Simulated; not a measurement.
**LaI2 (MoSi2 type): zero-pressure volume and bulk modulus with BLYP**

One table from this session's results is given with a row withheld; the runs are named, their logs left out.

Program: an electronic-structure code. Level of theory: DFT BLYP, scalar-relativistic, plane waves, PAW. These are calculated values, not measurements.

2 further runs of the same task are left out: 1 that didn't finish, 1 set aside as unsound or not needed.

### The starting structure

The structure is tetragonal, space group I4/mmm (No. 139). Conventional cell: a = 3.915 Å, b = 3.915 Å, c = 14.023 Å, α = 90.00°, β = 90.00°, γ = 90.00°. La (site symmetry 4/mmm) has 8 I at 3.35 Å as nearest neighbours. I (site symmetry 4mm) is surrounded by 4 La at 3.35 Å.

Coordinates:

```cif
data_structure
_symmetry_space_group_name_H-M 'P 1'
_symmetry_Int_Tables_number 1
_cell_length_a 7.5379
_cell_length_b 7.5379
_cell_length_c 7.5379
_cell_angle_alpha 149.900
_cell_angle_beta 149.900
_cell_angle_gamma 43.089
_cell_volume 107.44
loop_
_atom_site_label
_atom_site_type_symbol
_atom_site_fract_x
_atom_site_fract_y
_atom_site_fract_z
_atom_site_occupancy
La1 La 0.00000 0.00000 0.00000 1
I1 I 0.36551 0.36551 0.00000 1
I2 I 0.63449 0.63449 0.00000 1
```

An earlier run on this cell at PBE gave 1.32 GPa at 35.815 Å³/atom (8×8×8 mesh), a metal on this mesh.

The first run:

input.yaml

```yaml
crystal:
  lattice:
    - [-1.9573229483, 1.9573229483, 7.0112651678]
    - [1.9573229483, -1.9573229483, 7.0112651678]
    - [1.9573229483, 1.9573229483, -7.0112651678]
  atoms:
    - { symbol: La, position: [0.0, 0.0, 0.0] }
    - { symbol: I, position: [0.3655108962, 0.3655108962, 0.0] }
    - { symbol: I, position: [0.6344891038, 0.6344891038, 0.0] }
basis:
  ecutwfc: 420
  ecutrho_ratio: 4
kpoints:
  mp_grid: { grid: [8, 8, 8] }
hamiltonian:
  xc: blyp
scf:
  occupations: { method: gaussian, width: 0.05 }
output:
  forces: true
  stress: true
  eigenvalues: true
relax:
  f_tol: 0.02
  max_steps: 40
  cell: { stress_tol: 0.2, fix: [volume] }
```

Command:

```bash
dft run input.yaml --threads 4 --pin off --max-ram 6144MiB --backend cpu --events-out ev --progress --plain --runs-dir out
```

Steps of the session up to this table: At the given cell; Stepping to 36.676 Å³/atom; Stepping to 41.077 Å³/atom; Stepping to 43.884 Å³/atom; Stepping to 45.548 Å³/atom; Stepping to 47.825 Å³/atom; Stepping to 48.780 Å³/atom; Volume × 0.98 of the new zero; Volume × 1.02 of the new zero; Volume × 0.96 of the new zero; Volume × 1.04 of the new zero.

One table of the session follows, with a row left open; its other results are not shown here.

```
volume (Å³/atom)  energy (meV/atom)  pressure (GPa)
          46.829               3.51            0.20
          47.804               2.41            0.17
          48.780               1.47            0.16
          49.755                  ?               ?
          50.731               0.00            0.09
```

Estimate the missing values for volume (Å³/atom) = 49.755.

Worked estimate for «energy (meV/atom)». A straight line through the neighbours (48.780, 1.47) and (50.731, 0.00) gives 1.47 + (0.00 − 1.47) × (49.755 − 48.780) / (50.731 − 48.780) = 0.74; a parabola fitted to 3 rows on both sides gives 0.67.

As computed: energy (meV/atom): 0.68; pressure (GPa): 0.11. In «energy (meV/atom)» the line misses by +0.06 and the parabola by -0.01.

volume (Å³/atom), energy (meV/atom) and a bar:
```
    46.83        3.5 ##############################
    47.80        2.4 #####################
    48.78        1.5 #############
    49.76        0.7 ######
    50.73        0.0
```

To keep in mind: The points of this series lie on one side of the minimum, so the fit isn't pinned and no modulus is quoted.

Wall times with 3 atoms in the input, where recorded: BLYP fixed-volume relaxation (11 runs), 12 to 21 s each; PBE fixed-volume relaxation, 34 s. They ran on 4 threads of Arm Neoverse V2. Each time covers all that its run computed. The hosts were shared with other jobs. The program was a development build.
